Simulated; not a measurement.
**Er5Br: what a guessed cell relaxes into**

Where does this trial cell of Er5Br go when cell and atoms are let free?

Method: DFT PBE, scalar-relativistic, plane waves, PAW; 4f electrons in the core of a trivalent norm-conserving potential.

## (1) The structure to begin with

Symmetry: F-43m, No. 216, cubic system. Conventional cell: a = 8.575 Å, b = 8.575 Å, c = 8.575 Å, α = 90.00°, β = 90.00°, γ = 90.00°. Around Er (site symmetry 3m) lie 9 Er at 3.03 to 3.56 Å and 3 Br at 3.56 Å. Er (site symmetry -43m) is surrounded by 12 Er at 3.56 Å and 4 Br at 3.71 Å. Around Br (site symmetry -43m) lie 16 Er at 3.56 to 3.71 Å.

Structure file:

```
CELL_PARAMETERS angstrom
0.00000 4.28765 4.28765
4.28765 0.00000 4.28765
4.28765 4.28765 0.00000
ATOMIC_POSITIONS crystal
Er 0.37500 0.37500 0.87500
Er 0.37500 0.87500 0.37500
Er 0.87500 0.37500 0.37500
Er 0.37500 0.37500 0.37500
Er 0.75000 0.75000 0.75000
Br 0.00000 0.00000 0.00000
```

Recipe of the guess: species swapped into a database cell of Be5Au (F-43m, No. 216), with Er on the Be sites and Br on the Au sites. Lengths come from tabulated atomic sizes and are only a guess.

## (2) Probe: one point on a coarse mesh

input.yaml

```yaml
crystal:
  lattice:
    - [0.0, 4.28765336, 4.28765336]
    - [4.28765336, 0.0, 4.28765336]
    - [4.28765336, 4.28765336, 0.0]
  atoms:
    - { symbol: Er, position: [0.375, 0.375, 0.875] }
    - { symbol: Er, position: [0.375, 0.875, 0.375] }
    - { symbol: Er, position: [0.875, 0.375, 0.375] }
    - { symbol: Er, position: [0.375, 0.375, 0.375] }
    - { symbol: Er, position: [0.75, 0.75, 0.75] }
    - { symbol: Br, position: [0.0, 0.0, 0.0] }
basis:
  ecutwfc: 770
kpoints:
  mp_grid: { grid: [4, 4, 4] }
hamiltonian:
  xc: pbe
  pseudopotentials:
    kind: paw
    paw: { Er: "pseudopotentials/pbe/nc/lanthanide_3plus/Er.nc.paw" }
scf:
  occupations: { method: gaussian, width: 0.1 }
  lower_state_search: "off"
output:
  forces: true
  stress: true
  eigenvalues: true
```

Started as:

```bash
dft run input.yaml --threads 1 --pin off --max-ram 2560MiB --backend cpu --events-out ev --progress --plain --runs-dir out
```

Standard output (excerpt; [...] marks lines left out):

```text
[...]
SCF converged after 10 iterations
Free energy (F): -8922.466219 eV
[...]
E sigma→0 (E₀):  -8922.429348 eV
Entropy (-TS):   -0.073743 eV (-12.290 meV/atom)
Fermi energy:    11.470733 eV
[...]
--- Forces (eV/Å), atoms counted from 1 ---
  atom   1  Er    -0.35146594    -0.35146594     0.35146594
  atom   2  Er    -0.35146594     0.35146594    -0.35146594
  atom   3  Er     0.35146594    -0.35146594    -0.35146594
  atom   4  Er     0.35146594     0.35146594     0.35146594
  atom   5  Er    -0.00000000     0.00000000     0.00000000
  atom   6  Br    -0.00000000     0.00000000     0.00000000
[...]
--- Stress (GPa, compression-positive) ---
        9.567468      -0.000000      -0.000000
        0.000000       9.567468      -0.000000
        0.000000      -0.000000       9.567468
  P = ⅓ Tr σ = 9.5675 GPa (95.675 kbar)
--- Band table (eV; the first three rows and the last of 8) ---
[...]
```

Wall time 23 s (1 thread of Intel Xeon at 2.50GHz (Skylake/Cascade Lake), shared host); peak memory 0.51 GiB.

Read-out: pressure 9.6 GPa, largest force 0.61 eV/Å, gap on this mesh none (metal). A guess like this is first relaxed loosely on the coarse mesh.

[end of part 1 of 3]
